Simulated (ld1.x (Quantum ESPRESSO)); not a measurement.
**Pseudopotential generation for Eu: TM, PBE**

Aim: build the potential from the settings below, then test how well it stands in for the atom: other configurations, scattering, ghost states and the plane-wave cutoff that it needs.

Program: ld1.x (Quantum ESPRESSO) 7.5. Reference atom: PBE, scalar-relativistic, spherical and spin-unpolarised. All values are calculated.

## Step 1: Settings

Typed settings, in words:

* element: europium (Eu, Z = 63)
* type: norm-conserving Troullier–Martins (Kleinman–Bylander form)
* frozen core: [Kr] 4d10
* valence charge: 17
* reference configuration: 4f7 5s2 5p6 5d0 6s1.5 6p0 (charge +0.5)
* partial waves: 5p (bound): rc 2.75 bohr; 5d (bound, empty): rc 3.80 bohr; 4f (bound): rc 1.60 bohr; 5s (bound): rc 1.60 bohr
* occupied shells without a wave: 6s
* local potential: the s channel
* core correction: Bessel-smoothed model core inside 1.20 bohr

## Step 2: Generating the potential

Eu.in

```
 &input
   title='Eu', zed=63., rel=1, dft='PBE', iswitch=3,
   config='[Xe] 4f7 5d0 6s1.5 6p0',
   nld=4, rlderiv=4.10, eminld=-6.0, emaxld=5.0, deld=0.02
 /
 &inputp
   pseudotype=2, tm=.true., lloc=0,
   nlcc=.true., new_core_ps=.true., rcore=1.20,
   file_pseudopw='Eu.UPF', file_wfcaegen='ae.wfc', file_wfcncgen='nc.wfc', file_beta='beta', file_chi='chi'
 /
4
5P  2  1   6.00   0.00  2.75  2.75  0.0
5D  3  2   0.00   0.00  3.80  3.80  0.0
4F  4  3   7.00   0.00  1.60  1.60  0.0
5S  1  0   2.00   0.00  1.60  1.60  0.0
 &test
   configts(1)='4f7 5s2 5p6 5d0 6s1.5 6p0'
 /
```

Started as:

```console
ld1.x < Eu.in > Eu.out
```

The output, Eu.out (without the banner and most projector matrices):

```text
     Program LD1 v.7.5
     --------------------------- All-electron run ----------------------------

     Eu
     scalar relativistic calculation

     atomic number is 63.00
     dft =PBE   lsd =0 sic =0 latt =0  beta=0.20 tr2=1.0E-14
     Exchange-correlation= PBE
                           (   1   4   3   4   0   0   0)
     mesh =1261 r(mesh) = 100.16965 a.u. xmin = -7.00 dx = 0.01250
     1 Ry =  13.60569312 eV, c = 137.03599908

     n l     nl                  e(Ry)          e(Ha)          e(eV)
     1 0     1S 1( 2.00)     -3555.4538     -1777.7269    -48374.4136
     2 0     2S 1( 2.00)      -584.0278      -292.0139     -7946.1023
     2 1     2P 1( 6.00)      -520.3355      -260.1678     -7079.5257
     3 0     3S 1( 2.00)      -128.6852       -64.3426     -1750.8516
     3 1     3P 1( 6.00)      -108.8671       -54.4336     -1481.2126
     4 0     4S 1( 2.00)       -25.7195       -12.8597      -349.9311
     4 1     4P 1( 6.00)       -19.2019        -9.6009      -261.2549
     3 2     3D 1(10.00)       -82.3873       -41.1937     -1120.9363
     5 0     5S 1( 2.00)        -3.5014        -1.7507       -47.6388
     5 1     5P 1( 6.00)        -1.9656        -0.9828       -26.7437
     4 2     4D 1(10.00)       -10.1255        -5.0627      -137.7641
     4 3     4F 1( 7.00)        -0.4161        -0.2080        -5.6609
     5 2     5D 1( 0.00)        -0.3094        -0.1547        -4.2098
     6 0     6S 1( 1.50)        -0.4406        -0.2203        -5.9949
     6 1     6P 1( 0.00)        -0.2338        -0.1169        -3.1814

     final scf error:  5.2E-15 reached in  30 iterations

     Etot =  -21687.958331 Ry,  -10843.979166 Ha, -295079.705522 eV

     Ekin =   23236.973224 Ry,   11618.486612 Ha,  316155.126790 eV
     Encl =  -52851.833497 Ry,  -26425.916749 Ha, -719085.827551 eV
     Eh   =    8410.767623 Ry,    4205.383812 Ha,  114434.323211 eV
     Exc  =    -483.865681 Ry,    -241.932841 Ha,   -6583.327971 eV

     normalization and overlap integrals

     s(1S/1S) =  1.000000  <r> =   0.0223  <r2> =    0.0007  r(max) =   0.0142
     s(2S/2S) =  1.000000  <r> =   0.0951  <r2> =    0.0107  r(max) =   0.0806
     s(2P/2P) =  1.000000  <r> =   0.0839  <r2> =    0.0086  r(max) =   0.0652
     s(3S/3S) =  1.000000  <r> =   0.2495  <r2> =    0.0711  r(max) =   0.2275
     s(3P/3P) =  1.000000  <r> =   0.2480  <r2> =    0.0713  r(max) =   0.2247
     s(4S/4S) =  1.000000  <r> =   0.5660  <r2> =    0.3616  r(max) =   0.5256
     s(4P/4P) =  1.000000  <r> =   0.5994  <r2> =    0.4086  r(max) =   0.5526
     s(3D/3D) =  1.000000  <r> =   0.2259  <r2> =    0.0600  r(max) =   0.1839
     s(5S/5S) =  1.000000  <r> =   1.3808  <r2> =    2.1466  r(max) =   1.2298
     s(5P/5P) =  1.000000  <r> =   1.6286  <r2> =    3.0195  r(max) =   1.4111
     s(4D/4D) =  1.000000  <r> =   0.6542  <r2> =    0.4967  r(max) =   0.5737
     s(4F/4F) =  1.000000  <r> =   0.9727  <r2> =    1.3202  r(max) =   0.5956
     s(5D/5D) =  1.000000  <r> =   3.0332  <r2> =   11.2886  r(max) =   2.1051
     s(6S/6S) =  1.000000  <r> =   4.0447  <r2> =   18.4806  r(max) =   3.5144
     s(6P/6P) =  1.000000  <r> =   5.3654  <r2> =   32.6167  r(max) =   4.5693

     ------------------------ End of All-electron run ------------------------

     --------------------- Generating NC pseudopotential ---------------------

      Generating local pot.: lloc=0, matching radius rcloc =   1.6000

      Computing core charge for nlcc:

       r > 1.21 : true rho core
      Core charge pseudized with two Bessel functions
      Integrated core pseudo-charge :  12.22

      Wfc   5P  rcut= 2.737  Using Troullier-Martins method

      Wfc   5D  rcut= 3.788  Using Troullier-Martins method

      Wfc   4F  rcut= 1.619  Using Troullier-Martins method

     ------------------- End of pseudopotential generation -------------------

     [... the all-electron block is printed once more ...]


     Computing logarithmic derivative in   4.10882
     Computing logarithmic derivative in   4.10882
     Computing the partial wave expansion
       no projector for channel:   0
     R is outside the sphere for l=    1 j= 0.00
     R is outside the sphere for l=    2 j= 0.00
     R is outside the sphere for l=    3 j= 0.00

     ---------------------- Testing the pseudopotential ----------------------

     Eu
     scalar relativistic calculation

     atomic number is 63.00   valence charge is 17.00
     dft =PBE   lsd =0 sic =0 latt =0  beta=0.20 tr2=1.0E-14
     mesh =1261 r(mesh) = 100.16965 xmin = -7.00 dx = 0.01250

     n l     nl             e AE (Ry)        e PS (Ry)    De AE-PS (Ry)
     4 3     4F   1( 7.00)       -0.41607       -0.41607       -0.00000
     1 0     5S   1( 2.00)       -3.50139       -3.50140        0.00002
     2 1     5P   1( 6.00)       -1.96562       -1.96562        0.00000
     3 2     5D   1( 0.00)       -0.30942       -0.30942        0.00000
     2 0     6S   1( 1.50)       -0.44062       -0.44809        0.00748  !
     3 1     6P   1( 0.00)       -0.23383       -0.23609        0.00226

     eps = 7.0E-15  iter = 13

     Etot =  -21687.958331 Ry,  -10843.979166 Ha, -295079.705522 eV
     Etotps =  -212.390572 Ry,    -106.195286 Ha,   -2889.720941 eV

     Ekin =     171.674435 Ry,      85.837217 Ha,    2335.749674 eV
     Encl =    -367.447188 Ry,    -183.723594 Ha,   -4999.373672 eV
     Ehrt =     169.504755 Ry,      84.752377 Ha,    2306.229678 eV
     Ecxc =     -52.017439 Ry,     -26.008720 Ha,    -707.733315 eV
     (Ecc =     -24.486856 Ry,     -12.243428 Ha,    -333.160647 eV)
     Epseu=    -134.105135 Ry,     -67.052567 Ha,   -1824.593307 eV

     ---------------------- End of pseudopotential test ----------------------
```

Wall time 3.9 s (1 thread, shared host). This counts the later configuration tests of the new file too.

Partial waves on a coarse radial grid (AE all-electron, PS pseudo):

```tsv
r (bohr)	4f AE	4f PS
0.190	0.3117	0.0340
0.380	0.8490	0.3655
0.570	1.0254	0.9370
0.760	0.9704	1.1782
0.950	0.8440	1.0147
1.140	0.7130	0.7713
1.330	0.5967	0.6041
1.520	0.4984	0.4984
1.710	0.4168	0.4168
1.900	0.3496	0.3496
2.090	0.2945	0.2945
2.280	0.2492	0.2492
2.470	0.2120	0.2120
2.660	0.1813	0.1813
2.850	0.1558	0.1558
3.040	0.1345	0.1345
3.230	0.1167	0.1167
3.420	0.1016	0.1016
3.610	0.0888	0.0888
3.800	0.0779	0.0779
3.990	0.0684	0.0684
4.180	0.0602	0.0602
4.370	0.0531	0.0531
4.560	0.0468	0.0468
4.750	0.0413	0.0413
4.940	0.0365	0.0365
```

## Step 3: Testing the new file in other configurations

Eu.test.in

```
 &input
   title='Eu', zed=63., rel=1, dft='PBE', iswitch=2,
   config='[Xe] 4f7 5d0 6s1.5 6p0'
 /
 &test
   file_pseudo='Eu.UPF', nconf=8,
   configts(1)='4f7 5s2 5p6 5d0 6s1.5 6p0',
   configts(2)='4f7 5s2 5p6 5d0 6s2 6p0',
   configts(3)='4f7 5s2 5p6 5d0 6s1 6p0',
   configts(4)='4f7 5s2 5p6 5d0 6s0 6p0',
   configts(5)='4f7 5s2 5p6 5d0 6s0 6p1',
   configts(6)='4f7 5s2 5p6 5d0 6s1 6p1',
   configts(7)='4f7 5s2 5p6 5d1 6s1 6p0',
   configts(8)='4f7 5s2 5p6 5d0.5 6s1.5 6p0'
 /
```

Started as:

```console
ld1.x < Eu.test.in > Eu.test.out
```

Eu.test.out, the pseudopotential blocks:

```text
     ---------------------- Testing the pseudopotential ----------------------

     Eu
     scalar relativistic calculation

     atomic number is 63.00   valence charge is 17.00
     dft =PBE   lsd =0 sic =0 latt =0  beta=0.20 tr2=1.0E-14
     mesh =1261 r(mesh) = 100.16965 xmin = -7.00 dx = 0.01250

     n l     nl             e AE (Ry)        e PS (Ry)    De AE-PS (Ry)
     4 3     4F   1( 7.00)       -0.41607       -0.41607       -0.00000
     1 0     5S   1( 2.00)       -3.50139       -3.50140        0.00002
     2 1     5P   1( 6.00)       -1.96562       -1.96562        0.00000
     3 2     5D   1( 0.00)       -0.30942       -0.30942        0.00000
     2 0     6S   1( 1.50)       -0.44062       -0.44809        0.00748  !
     3 1     6P   1( 0.00)       -0.23383       -0.23609        0.00226

     eps = 7.1E-15  iter = 13

     Etot =  -21687.958331 Ry,  -10843.979166 Ha, -295079.705522 eV
     Etotps =  -212.390572 Ry,    -106.195286 Ha,   -2889.720944 eV

     Ekin =     171.674434 Ry,      85.837217 Ha,    2335.749670 eV
     Encl =    -367.447187 Ry,    -183.723594 Ha,   -4999.373671 eV
     Ehrt =     169.504755 Ry,      84.752377 Ha,    2306.229677 eV
     Ecxc =     -52.017439 Ry,     -26.008720 Ha,    -707.733315 eV
     (Ecc =     -24.486856 Ry,     -12.243428 Ha,    -333.160647 eV)
     Epseu=    -134.105134 Ry,     -67.052567 Ha,   -1824.593305 eV

     ---------------------- End of pseudopotential test ----------------------

     ---------------------- Testing the pseudopotential ----------------------

     Eu
     [...]
     n l     nl             e AE (Ry)        e PS (Ry)    De AE-PS (Ry)
     4 3     4F   1( 7.00)       -0.19965       -0.19351       -0.00614  !
     1 0     5S   1( 2.00)       -3.28277       -3.27728       -0.00549  !
     2 1     5P   1( 6.00)       -1.74730       -1.74206       -0.00524  !
     3 2     5D   1( 0.00)       -0.11443       -0.10756       -0.00686  !
     2 0     6S   1( 2.00)       -0.26626       -0.26378       -0.00248
     3 1     6P   1( 0.00)       -0.08792       -0.08100       -0.00692  !

     eps = 1.9E-15  iter = 14

     Etot =  -21688.134426 Ry,  -10844.067213 Ha, -295082.101416 eV
     Etotps =  -212.567869 Ry,    -106.283935 Ha,   -2892.133197 eV
     dEtot_ae =      -0.176095 Ry
     dEtot_ps =      -0.177297 Ry,   Delta E=       0.001202 Ry

     [...]
     ---------------------- End of pseudopotential test ----------------------

     ---------------------- Testing the pseudopotential ----------------------

     Eu
     [...]
     n l     nl             e AE (Ry)        e PS (Ry)    De AE-PS (Ry)
     4 3     4F   1( 7.00)       -0.65419       -0.66123        0.00704  !
     1 0     5S   1( 2.00)       -3.74202       -3.74813        0.00612  !
     2 1     5P   1( 6.00)       -2.20537       -2.21122        0.00585  !
     3 2     5D   1( 0.00)       -0.52385       -0.53162        0.00777  !
     2 0     6S   1( 1.00)       -0.62670       -0.64664        0.01994  !
     3 1     6P   1( 0.00)       -0.39243       -0.40789        0.01546  !

     eps = 8.0E-15  iter = 11

     Etot =  -21687.692061 Ry,  -10843.846031 Ha, -295076.082731 eV
     Etotps =  -212.117413 Ry,    -106.058707 Ha,   -2886.004431 eV
     dEtot_ae =       0.266270 Ry
     dEtot_ps =       0.273159 Ry,   Delta E=      -0.006888 Ry

     [...]
     ---------------------- End of pseudopotential test ----------------------

     ---------------------- Testing the pseudopotential ----------------------

     Eu
     [...]
     n l     nl             e AE (Ry)        e PS (Ry)    De AE-PS (Ry)
     4 3     4F   1( 7.00)       -1.18690       -1.20756        0.02065  !
     1 0     5S   1( 2.00)       -4.28010       -4.29699        0.01689  !
     2 1     5P   1( 6.00)       -2.73905       -2.75572        0.01667  !
     3 2     5D   1( 0.00)       -1.00115       -1.02358        0.02243  !
     2 0     6S   1( 0.00)       -1.02646       -1.07588        0.04942  !
     3 1     6P   1( 0.00)       -0.72712       -0.78715        0.06003  !

     eps = 9.9E-16  iter = 10

     Etot =  -21686.866256 Ry,  -10843.433128 Ha, -295064.847080 eV
     Etotps =  -211.259316 Ry,    -105.629658 Ha,   -2874.329426 eV
     dEtot_ae =       1.092075 Ry
     dEtot_ps =       1.131256 Ry,   Delta E=      -0.039180 Ry

     [...]
     ---------------------- End of pseudopotential test ----------------------

     ---------------------- Testing the pseudopotential ----------------------

     Eu
     [...]
     n l     nl             e AE (Ry)        e PS (Ry)    De AE-PS (Ry)
     4 3     4F   1( 7.00)       -0.74544       -0.75102        0.00558  !
     1 0     5S   1( 2.00)       -3.83637       -3.84012        0.00375
     2 1     5P   1( 6.00)       -2.29765       -2.30108        0.00343
     3 2     5D   1( 0.00)       -0.59438       -0.59948        0.00510  !
     2 0     6S   1( 0.00)       -0.67915       -0.69583        0.01669  !
     3 1     6P   1( 1.00)       -0.44195       -0.44930        0.00735  !

     eps = 2.1E-16  iter = 12

     Etot =  -21687.456187 Ry,  -10843.728094 Ha, -295072.873505 eV
     Etotps =  -211.874708 Ry,    -105.937354 Ha,   -2882.702257 eV
     dEtot_ae =       0.502144 Ry
     dEtot_ps =       0.515864 Ry,   Delta E=      -0.013720 Ry

     [...]
     ---------------------- End of pseudopotential test ----------------------

     ---------------------- Testing the pseudopotential ----------------------

     Eu
     [...]
     n l     nl             e AE (Ry)        e PS (Ry)    De AE-PS (Ry)
     4 3     4F   1( 7.00)       -0.29615       -0.29177       -0.00438
     1 0     5S   1( 2.00)       -3.38281       -3.37810       -0.00471
     2 1     5P   1( 6.00)       -1.84625       -1.84159       -0.00466
     3 2     5D   1( 0.00)       -0.18669       -0.18167       -0.00502  !
     2 0     6S   1( 1.00)       -0.32010       -0.32046        0.00036
     3 1     6P   1( 1.00)       -0.13127       -0.12255       -0.00872  !

     eps = 6.0E-15  iter = 15

     Etot =  -21687.950856 Ry,  -10843.975428 Ha, -295079.603810 eV
     Etotps =  -212.377440 Ry,    -106.188720 Ha,   -2889.542268 eV
     dEtot_ae =       0.007476 Ry
     dEtot_ps =       0.013132 Ry,   Delta E=      -0.005657 Ry

     [...]
     ---------------------- End of pseudopotential test ----------------------

     ---------------------- Testing the pseudopotential ----------------------

     Eu
     [...]
     n l     nl             e AE (Ry)        e PS (Ry)    De AE-PS (Ry)
     4 3     4F   1( 7.00)       -0.13039       -0.13353        0.00314
     1 0     5S   1( 2.00)       -3.20678       -3.20759        0.00081
     2 1     5P   1( 6.00)       -1.67672       -1.67701        0.00029
     3 2     5D   1( 1.00)       -0.07829       -0.07523       -0.00306
     2 0     6S   1( 1.00)       -0.24265       -0.24443        0.00178
     3 1     6P   1( 0.00)       -0.07912       -0.07524       -0.00388

     eps = 5.2E-15  iter = 17

     Etot =  -21687.975562 Ry,  -10843.987781 Ha, -295079.939950 eV
     Etotps =  -212.404387 Ry,    -106.202193 Ha,   -2889.908903 eV
     dEtot_ae =      -0.017230 Ry
     dEtot_ps =      -0.013815 Ry,   Delta E=      -0.003415 Ry

     [...]
     ---------------------- End of pseudopotential test ----------------------

     ---------------------- Testing the pseudopotential ----------------------

     Eu
     [...]
     n l     nl             e AE (Ry)        e PS (Ry)    De AE-PS (Ry)
     4 3     4F   1( 7.00)       -0.15962       -0.15879       -0.00083
     1 0     5S   1( 2.00)       -3.23919       -3.23741       -0.00178
     2 1     5P   1( 6.00)       -1.70673       -1.70476       -0.00197
     3 2     5D   1( 0.50)       -0.09278       -0.08809       -0.00469
     2 0     6S   1( 1.50)       -0.25218       -0.25196       -0.00022
     3 1     6P   1( 0.00)       -0.08195       -0.07675       -0.00520  !

     eps = 5.2E-15  iter = 18

     Etot =  -21688.056553 Ry,  -10844.028277 Ha, -295081.041895 eV
     Etotps =  -212.487742 Ry,    -106.243871 Ha,   -2891.043007 eV
     dEtot_ae =      -0.098222 Ry
     dEtot_ps =      -0.097170 Ry,   Delta E=      -0.001052 Ry

     [...]
     ---------------------- End of pseudopotential test ----------------------
```

Excitation and ionisation energies from 4f7 5s2 5p6 5d0 6s1.5 6p0, with the error of the potential. The frozen-core shift comes from a second all-electron run, not shown, with the core orbitals held at their reference shape; it is that run's ΔE less the relaxed one.

| valence configuration | charge | ΔE all-electron (eV) | error AE − PS (meV) | frozen-core shift (meV) |
| --- | --- | --- | --- | --- |
| 4f7 5s2 5p6 5d0 6s2 6p0 | 0 | -2.396 | +16 | -1.2 |
| 4f7 5s2 5p6 5d0 6s1 6p0 | +1 | 3.623 | -94 | +1.5 |
| 4f7 5s2 5p6 5d0 6s0 6p0 | +2 | 14.858 | -533 | +6.0 |
| 4f7 5s2 5p6 5d0 6s0 6p1 | +1 | 6.832 | -187 | +2.7 |
| 4f7 5s2 5p6 5d0 6s1 6p1 | 0 | 0.102 | -77 | +0.1 |
| 4f7 5s2 5p6 5d1 6s1 6p0 | 0 | -0.234 | -46 | +0.4 |
| 4f7 5s2 5p6 5d0.5 6s1.5 6p0 | 0 | -1.336 | -14 | -0.4 |

## Step 4: Scattering by logarithmic derivatives

Taken from the files of the generation run. The phase is arctan(r·u′/u) with u = r·R, unwrapped, with energies in Ry. A pole is an energy at which the radial function vanishes at the test radius. The pseudo phase is shifted by a multiple of π to meet the all-electron one at the reference energy. Levels narrower than the energy grid can be missing from the poles. The last column is the largest difference on the grid between −1 and +1 Ry.

| channel | radius (bohr) | reference (Ry) | poles AE | poles PS | window around the reference with phases within 0.05 rad (Ry) | largest difference near zero (rad) |
| --- | --- | --- | --- | --- | --- | --- |
| s | 4.11 | -3.50 | -3.51, 0.28, 3.86 | -3.51, 0.24, 3.57 | below -0.6 | 0.073 |
| p | 4.11 | -1.97 | -1.95, 0.98, 4.78 | -1.95, 0.93, 4.63 | below -0.2 | 0.052 |
| d | 4.11 | -0.31 | -0.09, 2.34 | -0.09, 2.49 | below 0.7 | 0.076 |
| f | 4.11 | -0.42 | -0.40, 1.58, 4.46 | -0.40, 1.61, 4.69 | below 2.4 | 0.020 |

Phases (rad) along the scan:

```tsv
E (Ry)	d AE	d PS	s AE	s PS
-6.00	1.469	1.469	1.466	1.466
-5.48	1.464	1.464	1.460	1.460
-4.96	1.459	1.459	1.453	1.453
-4.44	1.452	1.452	1.445	1.445
-3.92	1.444	1.444	1.435	1.435
-3.40	1.433	1.433	-1.714	-1.714
-2.88	1.420	1.420	-1.734	-1.734
-2.36	1.403	1.403	-1.759	-1.759
-1.84	1.376	1.376	-1.798	-1.798
-1.32	1.330	1.330	-1.880	-1.881
-0.80	1.208	1.208	-2.194	-2.205
-0.28	-1.114	-1.114	-4.295	-4.329
0.24	-1.800	-1.795	-4.700	-4.713
0.76	-2.454	-2.379	-4.834	-4.853
1.28	-4.336	-4.279	-5.010	-5.074
1.80	-4.612	-4.590	-6.005	-6.671
2.32	-4.710	-4.690	-7.531	-7.619
2.84	-4.781	-4.754	-7.732	-7.767
3.36	-4.876	-4.820	-7.808	-7.834
3.88	-5.179	-4.935	-7.856	-7.882
4.40	-7.274	-5.468	-7.896	-7.934
4.92	-7.683	-7.431	-7.943	-8.020
```

## Step 5: Cutoff and ghost test in a Bessel basis

This step uses the generator's waves and projectors in a separate script. Basis: spherical Bessel functions vanishing at 20 bohr, q² up to the cutoff; potential fixed at the reference.

All-electron valence levels (Ry): 5p -1.9656, 6p -0.2338, 5d -0.3094, 4f -0.4161, 5s -3.5014, 6s -0.4406. The lowest levels of each channel (Ry) by cutoff; the last column sums, over occupied levels, occupation times the distance from the level at 400 Ry. A positive value at high cutoff is not a bound level.

```tsv
cutoff (Ry)	p #1	p #2	d #1	f #1	s #1	s #2	Σ f·Δε (mRy)
8	-1.8829	-0.2268	-0.2917	0.0121	-3.0834	-0.4021	4398.6
18	-1.9652	-0.2351	-0.3094	0.0121	-3.4434	-0.4393	3128.7
30	-1.9656	-0.2359	-0.3094	0.0121	-3.4775	-0.4461	3047.9
50	-1.9656	-0.2361	-0.3094	0.0120	-3.4975	-0.4475	3005.2
80	-1.9656	-0.2361	-0.3094	0.0111	-3.5005	-0.4480	2991.9
120	-1.9656	-0.2361	-0.3094	-0.3872	-3.5014	-0.4481	202.3
160	-1.9656	-0.2361	-0.3094	-0.4155	-3.5014	-0.4481	3.8
180	-1.9656	-0.2361	-0.3094	-0.4157	-3.5014	-0.4481	2.8
230	-1.9656	-0.2361	-0.3094	-0.4159	-3.5014	-0.4481	0.9
300	-1.9656	-0.2361	-0.3094	-0.4161	-3.5014	-0.4481	0.0
400	-1.9656	-0.2361	-0.3094	-0.4161	-3.5014	-0.4481	0.0
```

The sum stays within 10 mRy from 160 Ry and within 1 mRy from 230 Ry. The sum leaves out empty levels, which can need more. Ghost test: no level below the all-electron spectrum of its channel (p, d, f, s tested).

## Step 6: What came out

```
                                                quantity                                  value
               cutoffs for 10 and 1 mRy, occupied levels                      160 Ry and 230 Ry
                                            bound ghosts                             none found
                       largest miss of a reference level                           102 meV (6s)
                            largest test error (AE − PS)  -533 meV, for 4f7 5s2 5p6 5d0 6s0 6p0
largest phase difference near zero energy, channels read                              0.076 rad
```

What this shows: Already in the reference configuration the 6s level is off by 102 meV; it has no partial wave or projector of its own. The worst unpolarised test, 4f7 5s2 5p6 5d0 6s0 6p0, is off by 533 meV on 14.9 eV; by total energies transferability rates as poor. Freezing the core alone would shift it much less, so the error comes from the pseudisation. By its cutoff, 160 Ry for the looser tolerance, it is very hard. The slowest occupied level is 4f: taken alone it needs 160 Ry to come within 1 mRy, against 80 Ry for 5s. It is free of bound ghosts as far as tested. Near zero energy the largest phase difference among the channels read is 0.08 rad, in the d channel. All of this concerns the isolated atom, not yet a solid.
